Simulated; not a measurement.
# SiC (zinc blende to rock salt path): the structure under pressure

Computed with an electronic-structure code (DFT PBE, scalar-relativistic, plane waves, PAW, unless a step's input says otherwise).

## 1. The structure to begin with

Symmetry: Imm2, No. 44, orthorhombic system. Conventional cell: a = 2.813 Å, b = 3.697 Å, c = 2.811 Å, α = 90.00°, β = 90.00°, γ = 90.00°. Si (site symmetry mm2) has 4 C at 1.85 to 1.86 Å as nearest neighbours. C (site symmetry mm2) has 4 Si at 1.85 to 1.86 Å as nearest neighbours.

As a file:

```cif
data_structure
_symmetry_space_group_name_H-M 'P 1'
_symmetry_Int_Tables_number 1
_cell_length_a 2.7147
_cell_length_b 2.7147
_cell_length_c 2.7147
_cell_angle_alpha 94.178
_cell_angle_beta 117.598
_cell_angle_gamma 117.637
_cell_volume 14.61
loop_
_atom_site_label
_atom_site_type_symbol
_atom_site_fract_x
_atom_site_fract_y
_atom_site_fract_z
_atom_site_occupancy
Si1 Si 0.00000 0.00000 0.00000 1
C1 C 0.92500 0.42500 0.50000 1
```

## 2. Anion held at z = 0.425, cell relaxed at 65 GPa

It takes the final geometry of an earlier run: 1 atom is set at new places.

Input file input.yaml:

```yaml
crystal:
  lattice:
    - [-1.8483487716, 1.4063322633, 1.4055417257]
    - [1.8483487716, -1.4063322633, 1.4055417257]
    - [1.8483487716, 1.4063322633, -1.4055417257]
  atoms:
    - { symbol: Si, position: [0.0, 0.0, 0.0] }
    - { symbol: C, position: [0.925, 0.425, 0.5] }
scf:
  occupations: { method: gaussian, width: 0.1 }
output:
  forces: true
  stress: true
  eigenvalues: true
hamiltonian:
  xc: pbe
basis:
  ecutwfc: 560
kpoints:
  mp_grid: { grid: [14, 14, 14] }
relax:
  f_tol: 0.01
  max_steps: 60
  constraints: [{ sites: [0, 1] }]
  cell: { stress_tol: 0.05, p_target: 65 }
```

Command:

```bash
$ dft run input.yaml --threads 1 --pin off --max-ram 2867MiB --backend cpu --events-out ev --progress --plain --runs-dir out
```

Q: Estimate wall time and peak memory on 1 thread of Intel Xeon at 2.30GHz, shared host.

About 60 s, with a peak of 0.47 GiB.
